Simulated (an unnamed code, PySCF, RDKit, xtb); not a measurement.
# Which structure has the formula CH3FMgN+?, part 2 of 2

Task: start from the formula CH3FMgN+ (charge +1), draw up candidate structures, narrow them down in stages, and characterise the one that lies lowest at 298.15 K.

xtb, the unnamed code and PySCF; isolated molecules. The steps go on from the part before.

## 12. Density, orbitals and dipole (PBE0/def2-TZVPD)

The input, input.yaml:

```yaml
crystal:
  periodic: [false, false, false]
  atoms:
    - symbol: C
      position_ang: [-0.682369, -1.892465, -0.780017]
    - symbol: F
      position_ang: [-3.837785, -1.721160, 2.653705]
    - symbol: Mg
      position_ang: [-2.665103, -1.322709, 1.437156]
    - symbol: N
      position_ang: [-1.261682, -1.019182, -0.041071]
    - symbol: H
      position_ang: [-0.912994, -2.960970, -0.668439]
    - symbol: H
      position_ang: [0.056947, -1.609563, -1.542874]
    - symbol: H
      position_ang: [-0.955104, -0.059738, -0.248833]
basis:
  gaussian: {orbitals: def2-TZVPD}
total_charge: 1
hamiltonian: {xc: pbe0}
output: {forces: true, orbitals: {seedname: orbitals}}
```

Started as:

```sh
$ dft run input.yaml --threads 1 --pin off --max-ram 2610MiB --events-out events.jsonl --progress --plain --runs-dir runs
```

Log, shortened:

```text
Warning: RAYON_NUM_THREADS=1 ignored (pool sized by the plan → 1); use --threads N
Functional definition: PBE0
  name "PBE0"
[...]
1011 factors; their error is unknown
[...]
mean field -10725.89993115 eV, -394.1695521936 hartree, gradient 1.5e-5 eV, S^2 0.000000; 0 other end points of the search recorded, 0 dependent functions left out
[...]
reference -10725.89997871 eV, -394.1695539415 hartree; 18, 18 occupied and 158, 158 virtual orbitals, 1011 factors
Total energy: -10725.89997871 eV, -394.1695539415 hartree
Atom 0 at    -0.682369    -1.892465    -0.780017 Å, force    -0.092006     0.227123     0.128795 eV/Å
Atom 1 at    -3.837785    -1.721160     2.653705 Å, force     0.286271     0.094402    -0.297354 eV/Å
Atom 2 at    -2.665103    -1.322709     1.437156 Å, force    -0.204372    -0.074135     0.211422 eV/Å
Atom 3 at    -1.261682    -1.019182    -0.041071 Å, force     0.260331    -0.184814    -0.305328 eV/Å
Atom 4 at    -0.912994    -2.960970    -0.668439 Å, force     0.053918     0.348315    -0.013387 eV/Å
Atom 5 at     0.056947    -1.609563    -1.542874 Å, force    -0.237876    -0.073441     0.247701 eV/Å
Atom 6 at    -0.955104    -0.059738    -0.248833 Å, force    -0.066266    -0.337450     0.028150 eV/Å
Dipole moment:     1.141333     0.311201    -1.193902 e Å
```

Wall time 5.4 s (1 thread of Arm Neoverse V2, shared host).

## 13. Frequencies after a tight-binding relaxation (GFN2-xTB)

The input, start.xyz:

```xyz
7
c988a
C     -0.682369    -1.892465    -0.780017
F     -3.837785    -1.721160     2.653705
Mg    -2.665103    -1.322709     1.437156
N     -1.261682    -1.019182    -0.041071
H     -0.912994    -2.960970    -0.668439
H      0.056947    -1.609563    -1.542874
H     -0.955104    -0.059738    -0.248833
```

Started as:

```sh
$ xtb start.xyz --gfn 2 --ohess tight --chrg 1
```

Log, shortened:

```text
* xtb version 6.7.1
[...]
          :  # basis functions                  25          :
[...]
          :  # electrons                        20          :
[...]
          :  Hamiltonian                  GFN2-xTB          :
[...]
          :  net charge                          1          :
          :  unpaired electrons                  0          :
[...]
   *** convergence criteria satisfied after 20 iterations ***
[...]
   *** GEOMETRY OPTIMIZATION CONVERGED AFTER 18 ITERATIONS ***
[...]
   *** convergence criteria satisfied after 3 iterations ***
[...]
         ::                     SUMMARY                     ::
         :::::::::::::::::::::::::::::::::::::::::::::::::::::
         :: total energy             -11.452283803908 Eh    ::
         :: gradient norm              0.000448214939 Eh/a0 ::
         :: HOMO-LUMO gap              2.518827170798 eV    ::
         ::.................................................::
         :: SCC energy               -11.556071035315 Eh    ::
         :: -> isotropic ES            0.196589612710 Eh    ::
         :: -> anisotropic ES         -0.016260435745 Eh    ::
         :: -> anisotropic XC          0.008136213028 Eh    ::
         :: -> dispersion             -0.002233929151 Eh    ::
         :: repulsion energy           0.103787231407 Eh    ::
         :: add. restraining           0.000000000000 Eh    ::
         :: total charge               1.000000000000 e     ::
         :::::::::::::::::::::::::::::::::::::::::::::::::::::
[...]
        10        2.0000           -0.6585156             -17.9191 (HOMO)
        11                         -0.5659511             -15.4003 (LUMO)
[...]
     #   Z          covCN         q      C6AA      α(0)
     1   6          2.922     0.052    26.823     8.493
     2   9          0.639    -0.226    11.536     4.008
     3  12          1.543     0.564   110.687    25.195
     4   7          2.509    -0.065    22.538     7.050
     5   1          0.924     0.212     1.040     1.595
     6   1          0.924     0.185     1.176     1.696
     7   1          0.859     0.277     0.787     1.390
[...]
          | TOTAL ENERGY              -11.452283803903 Eh   |
          | TOTAL ENTHALPY            -11.404231395770 Eh   |
          | TOTAL FREE ENERGY         -11.439791071934 Eh   |
          | GRADIENT NORM               0.000448608543 Eh/α |
[...]
```

## 14. Electronic excitations (TD-PBE0/def2-SVPD)

An in-house driver calls PySCF's response routines at TD-PBE0/def2-SVPD; it has no typed input.

Log:

```text
coarse grid: 6720 points
cycle   1  E = -393.7557821477  dE =  3.726e-01  |g| = 6.739e-01  |ddm| = 3.225e+00
cycle   2  E = -393.3451998359  dE =  4.106e-01  |g| = 1.650e+00  |ddm| = 2.007e+00
cycle   3  E = -393.8466091391  dE = -5.014e-01  |g| = 7.139e-02  |ddm| = 1.442e+00
cycle   4  E = -393.8459047170  dE =  7.044e-04  |g| = 9.360e-02  |ddm| = 1.560e-01
cycle   5  E = -393.8477987891  dE = -1.894e-03  |g| = 8.696e-03  |ddm| = 7.059e-02
cycle   6  E = -393.8478136281  dE = -1.484e-05  |g| = 1.864e-03  |ddm| = 9.989e-03
cycle   7  E = -393.8478143789  dE = -7.508e-07  |g| = 1.783e-04  |ddm| = 2.526e-03
final grid: 61456 points
cycle   8  E = -393.8844461138  dE = -1.906e-05  |g| = 4.307e-03  |ddm| = 2.571e-02
cycle   9  E = -393.8844440845  dE =  2.029e-06  |g| = 5.422e-03  |ddm| = 8.712e-03
cycle  10  E = -393.8844503702  dE = -6.286e-06  |g| = 1.063e-03  |ddm| = 4.602e-03
cycle  11  E = -393.8844506351  dE = -2.649e-07  |g| = 1.703e-04  |ddm| = 1.007e-03
cycle  12  E = -393.8844506414  dE = -6.315e-09  |g| = 6.250e-05  |ddm| = 2.047e-04
cycle  13  E = -393.8844506420  dE = -5.880e-10  |g| = 2.444e-05  |ddm| = 6.834e-05
converged SCF energy = -393.8844506420

Static polarisability (au): isotropic 30.526, principal 23.123 29.555 38.899

Singlet excitations
state   eV       nm        f      main configurations
  1   5.5426    223.7   0.00001   H-1->L 1.00
  2   5.5492    223.4   0.00153   H->L 1.00
  3   6.1028    203.2   0.00656   H-2->L 0.47, H->L+1 0.35, H-3->L 0.18
  4   6.1239    202.5   0.01523   H->L+1 0.64, H-2->L 0.29
  5   6.1240    202.5   0.02297   H-1->L+1 0.99
  6   6.5620    188.9   0.00338   H-3->L 0.75, H-2->L 0.25
  7   7.1383    173.7   0.08153   H-2->L+1 0.90
  8   7.8346    158.3   0.00001   H->L+2 0.98

Triplet excitations (Tamm-Dancoff, eV): 5.2367 5.5345 5.5390
```

The roots found:

```
excited state  energy (eV)  strength
            1        5.543    0.0000
            2        5.549    0.0015
            3        6.103    0.0066
            4        6.124    0.0152
            5        6.124    0.0230
            6        6.562    0.0034
            7        7.138    0.0815
            8        7.835    0.0000
```

## 15. NMR shieldings (GIAO PBE0/pcSseg-1)

An in-house driver calls PySCF's response routines at GIAO PBE0/pcSseg-1; it has no typed input.

Log:

```text
coarse grid: 6720 points
cycle   1  E = -393.9253705515  dE =  4.125e-01  |g| = 7.371e-01  |ddm| = 2.436e+00
cycle   2  E = -393.2953195742  dE =  6.301e-01  |g| = 1.994e+00  |ddm| = 1.853e+00
cycle   3  E = -394.0219727821  dE = -7.267e-01  |g| = 1.083e-01  |ddm| = 1.481e+00
cycle   4  E = -394.0211005354  dE =  8.722e-04  |g| = 1.342e-01  |ddm| = 1.512e-01
cycle   5  E = -394.0246483366  dE = -3.548e-03  |g| = 2.164e-02  |ddm| = 7.068e-02
cycle   6  E = -394.0247314337  dE = -8.310e-05  |g| = 8.126e-03  |ddm| = 1.508e-02
cycle   7  E = -394.0247451339  dE = -1.370e-05  |g| = 1.025e-03  |ddm| = 5.502e-03
cycle   8  E = -394.0247453665  dE = -2.326e-07  |g| = 1.529e-04  |ddm| = 7.615e-04
final grid: 61456 points
cycle   9  E = -394.0512663844  dE = -2.971e-05  |g| = 5.131e-03  |ddm| = 1.120e-02
cycle  10  E = -394.0512646366  dE =  1.748e-06  |g| = 5.980e-03  |ddm| = 6.238e-03
cycle  11  E = -394.0512712574  dE = -6.621e-06  |g| = 1.181e-03  |ddm| = 3.684e-03
cycle  12  E = -394.0512715303  dE = -2.729e-07  |g| = 2.466e-04  |ddm| = 7.363e-04
cycle  13  E = -394.0512715426  dE = -1.224e-08  |g| = 1.084e-04  |ddm| = 1.811e-04
cycle  14  E = -394.0512715443  dE = -1.723e-09  |g| = 3.924e-05  |ddm| = 8.392e-05
cycle  15  E = -394.0512715445  dE = -2.615e-10  |g| = 3.132e-06  |ddm| = 2.165e-05
converged SCF energy = -394.0512715445

GIAO shielding tensors (ppm)
atom      isotropic    diamagn.    paramagn.     s11        s22        s33       span
  0 C      -18.167     249.940    -268.107   -123.252    -73.115    141.866    265.118
  1 F      408.515     471.426     -62.911    369.485    372.856    483.204    113.719
  2 Mg     554.470     704.558    -150.087    477.162    481.197    705.053    227.891
  3 N        1.281     324.886    -323.605   -190.746    -54.398    248.987    439.733
  4 H       22.591      25.497      -2.906     19.332     22.454     25.988      6.656
  5 H       22.307      27.762      -5.456     19.714     21.823     25.383      5.669
  6 H       22.187      33.434     -11.247     20.775     21.528     24.258      3.483
```

Isotropic shieldings (absolute, not shifts):

```
atoms  shielding (ppm)
   C1            -18.2
   F2            408.5
  Mg3            554.5
   N4              1.3
   H5            22.59
   H6            22.31
   H7            22.19
```

## 16. One electron fewer at the same geometry (PBE0/def2-TZVPD)

The input, input.yaml:

```yaml
crystal:
  periodic: [false, false, false]
  atoms:
    - {symbol: C, position_ang: [-0.682369, -1.892465, -0.780017]}
    - {symbol: F, position_ang: [-3.837785, -1.721160, 2.653705]}
    - {symbol: Mg, position_ang: [-2.665103, -1.322709, 1.437156]}
    - {symbol: "N", position_ang: [-1.261682, -1.019182, -0.041071]}
    - {symbol: H, position_ang: [-0.912994, -2.960970, -0.668439]}
    - {symbol: H, position_ang: [0.056947, -1.609563, -1.542874]}
    - {symbol: H, position_ang: [-0.955104, -0.059738, -0.248833]}
basis:
  gaussian: {orbitals: def2-TZVPD}
total_charge: 2
magnetization: {spin_polarized: true, initial_magnetization: 1}
hamiltonian: {xc: {name: PBE0}}
```

Started as:

```sh
$ dft run input.yaml --threads 1 --pin off --max-ram 2610MiB --events-out events.jsonl --progress --plain --runs-dir runs
```

Log:

```text
Warning: RAYON_NUM_THREADS=1 ignored (pool sized by the plan → 1); use --threads N
Functional definition: PBE0
  name "PBE0"
  parameter a = 0.25
  parameter kappa = 0.804
  parameter beta = 0.06672455060314922
  exchange = (1 - a)*pbe_x(kappa = kappa, mu = beta*pi^2/3) + a*exact_x
  correlation = pbe_c(beta = beta)
1011 factors; their error is unknown
mean field evaluation 1: about -10681.0727 eV, gradient 9.2e1 eV
mean field evaluation 2: about -10350.6467 eV, gradient 1.6e2 eV
mean field evaluation 4: about -10696.5399 eV, gradient 5.2e1 eV
mean field evaluation 8: about -10705.8311 eV, gradient 2.5e1 eV
mean field evaluation 16: about -10708.2188 eV, gradient 5.9e0 eV
mean field evaluation 32: about -10708.6969 eV, gradient 2.3e-3 eV
mean field evaluation 64: about -10708.6327 eV, gradient 1.1e0 eV
mean field -10708.69690146 eV, -393.5373525133 hartree, gradient 7.4e-6 eV, S^2 0.755606; 6 other end points of the search recorded, 0 dependent functions left out
reference -10708.69694679 eV, -393.5373541790 hartree; 18, 17 occupied and 158, 159 virtual orbitals, 1011 factors
Total energy: -10708.69694679 eV, -393.5373541790 hartree
```

It took 54 s on 1 thread of Arm Neoverse V2, shared host; peak memory 0.54 GiB.

Difference from the parent: 17.20 eV.

## 17. One electron more at the same geometry (PBE0/def2-TZVPD)

Changes to input.yaml since step 16:

```diff
@@ -11,5 +11,10 @@
 basis:
-  gaussian: {orbitals: def2-TZVPD}
-total_charge: 2
-magnetization: {spin_polarized: true, initial_magnetization: 1}
-hamiltonian: {xc: {name: PBE0}}
+  gaussian:
+    orbitals: def2-TZVPD
+magnetization:
+  spin_polarized: true
+  initial_magnetization: 1
+hamiltonian:
+  xc: {name: PBE0}
+scf:
+  lower_state_search: "off"
```

Started as:

```sh
$ dft run input.yaml --threads 1 --pin off --max-ram 2610MiB --events-out events.jsonl --progress --plain --runs-dir runs
```

Log, shortened:

```text
Warning: RAYON_NUM_THREADS=1 ignored (pool sized by the plan → 1); use --threads N
Functional definition: PBE0
  name "PBE0"
[...]
1011 factors; their error is unknown
[...]
mean field -10731.22356989 eV, -394.3651923090 hartree, gradient 1.8e-6 eV, S^2 0.757344; 0 other end points of the search recorded, 0 dependent functions left out
reference -10731.22361639 eV, -394.3651940177 hartree; 19, 18 occupied and 157, 158 virtual orbitals, 1011 factors
Total energy: -10731.22361639 eV, -394.3651940177 hartree
Checks for a lower state left out: stability, starts, cluster_reference, orbital_swaps, neighbouring_geometries, increment
```

Run time: 11 s. Hardware: 1 thread of Arm Neoverse V2, shared host.

Parent less the species with the added electron: 5.32 eV.

## 18. The triplet at the same geometry (PBE0/def2-TZVPD)

Changes to input.yaml since step 17:

```diff
@@ -6,3 +6,3 @@
     - {symbol: Mg, position_ang: [-2.665103, -1.322709, 1.437156]}
-    - {symbol: "N", position_ang: [-1.261682, -1.019182, -0.041071]}
+    - {symbol: N, position_ang: [-1.261682, -1.019182, -0.041071]}
     - {symbol: H, position_ang: [-0.912994, -2.960970, -0.668439]}
@@ -13,8 +13,7 @@
     orbitals: def2-TZVPD
+total_charge: 1
 magnetization:
   spin_polarized: true
-  initial_magnetization: 1
+  initial_magnetization: 2
 hamiltonian:
-  xc: {name: PBE0}
-scf:
-  lower_state_search: "off"
+  xc: pbe0
```

Started as:

```sh
$ dft run input.yaml --threads 1 --pin off --max-ram 2610MiB --events-out events.jsonl --progress --plain --runs-dir runs
```

Log:

```text
Warning: RAYON_NUM_THREADS=1 ignored (pool sized by the plan → 1); use --threads N
Functional definition: PBE0
  name "PBE0"
  parameter a = 0.25
  parameter kappa = 0.804
  parameter beta = 0.06672455060314922
  exchange = (1 - a)*pbe_x(kappa = kappa, mu = beta*pi^2/3) + a*exact_x
  correlation = pbe_c(beta = beta)
1011 factors; their error is unknown
mean field evaluation 1: about -10702.8428 eV, gradient 7.2e1 eV
mean field evaluation 2: about -10582.5459 eV, gradient 1.7e2 eV
mean field evaluation 4: about -10708.2835 eV, gradient 4.7e1 eV
mean field evaluation 8: about -10718.2312 eV, gradient 2.2e1 eV
mean field evaluation 16: about -10720.3364 eV, gradient 2.4e0 eV
mean field evaluation 32: about -10711.2807 eV, gradient 3.8e1 eV
mean field evaluation 64: about -10720.6223 eV, gradient 1.5e0 eV
mean field -10720.65427965 eV, -393.9767780566 hartree, gradient 1.3e-5 eV, S^2 2.008608; 8 other end points of the search recorded, 0 dependent functions left out
reference -10720.65432705 eV, -393.9767797987 hartree; 19, 17 occupied and 157, 159 virtual orbitals, 1011 factors
Total energy: -10720.65432705 eV, -393.9767797987 hartree
```

Run time: 36 s. Hardware: 1 thread of Arm Neoverse V2, shared host; peak memory 0.54 GiB.

It lies 5.25 eV above the singlet.

## 19. Stability of the closed-shell solution (PBE0/def2-SVP)

The input, input.py:

```python
from pyscf import gto, dft

mol = gto.M(
    atom=[
    ('C', (-0.682369, -1.892465, -0.780017)),
    ('F', (-3.837785, -1.721160, 2.653705)),
    ('Mg', (-2.665103, -1.322709, 1.437156)),
    ('N', (-1.261682, -1.019182, -0.041071)),
    ('H', (-0.912994, -2.960970, -0.668439)),
    ('H', (0.056947, -1.609563, -1.542874)),
    ('H', (-0.955104, -0.059738, -0.248833)),
],
    charge=1,
    basis='def2-svp',
    verbose=3,
    max_memory=1860,
)

mf = dft.RKS(mol, xc='pbe0')
mf = mf.density_fit(auxbasis='def2-universal-jkfit')
mf.grids.level = 3
mf.max_cycle = 100
mf.kernel()
if not mf.converged:
    mf = mf.newton().run(mf.mo_coeff, mf.mo_occ)

e_final = mf.e_tot
print(f'total energy: {e_final:.8f} hartree')
mo_i, mo_e, stable_i, stable_e = mf.stability(internal=True, external=True, return_status=True)
print('stable: internal', stable_i, 'external', stable_e)
```

Started as:

```sh
$ OMP_NUM_THREADS=1 python input.py
```

Log:

```text
converged SCF energy = -393.868206915963
total energy: -393.86820692 hartree
<class 'pyscf.df.df_jk.DFRKS'> wavefunction is stable in the internal stability analysis
<class 'pyscf.df.df_jk.DFRKS'> wavefunction is stable in the real -> complex stability analysis
<class 'pyscf.df.df_jk.DFRKS'> wavefunction is stable in the RHF/RKS -> UHF/UKS stability analysis
stable: internal True external True
```

## 20. What came out

What follows sums up all 2 parts.

| quantity | value |
| --- | --- |
| lowest structure found | C=[NH+][Mg][F], singlet, Cs |
| next finalist | [NH2+]=[CH][Mg][F], singlet, 19.8 kcal/mol higher in G |
| share at equilibrium, among the finalists | 100.0 % |
| funnel | 24 starts, 17 minima at GFN2-xTB, 13 screening runs, 3 relaxed, 3 ranked |
| harmonic wavenumbers, lowest and highest (B3LYP-D3(BJ)/def2-SVP) | 66 and 3455 cm⁻¹ |
| rotational constants, same geometry | 1.538, 0.07499, 0.0715 cm⁻¹ |
| HOMO energy (PBE0/def2-TZVPD) | -14.08 eV |
| LUMO energy (PBE0/def2-TZVPD) | -7.62 eV |
| HOMO–LUMO gap (PBE0/def2-TZVPD) | 6.46 eV |
| lowest excitation (TD-PBE0/def2-SVPD) | 5.54 eV (f = 0.000) |
| lowest triplet excitation, same level, Tamm-Dancoff | 5.24 eV |
| vertical ionisation energy | 17.20 eV |
| vertical recombination energy (electron added) | 5.32 eV |
| vertical triplet less singlet | +5.25 eV |

In words: `C=[NH+][Mg][F]` comes out lowest. Among the finalists first place is clear (19.8 kcal/mol); structures outside the list aren't covered. GFN2-xTB, HF/STO-3G, r2SCAN-D4/def2-SVP, B3LYP-D3(BJ)/def2-SVP, HF/def2-TZVP and MP2/def2-TZVP already put its bonding pattern lowest among the structures in one piece. The search is not exhaustive (a finite list of starts, one conformer a finalist), so a lower isomer can't be ruled out. Patterns outside the rules of the enumeration were met only by chance. Bonds to the alkali or alkaline-earth atom are largely ionic, and its place along soft bends is ill-defined.
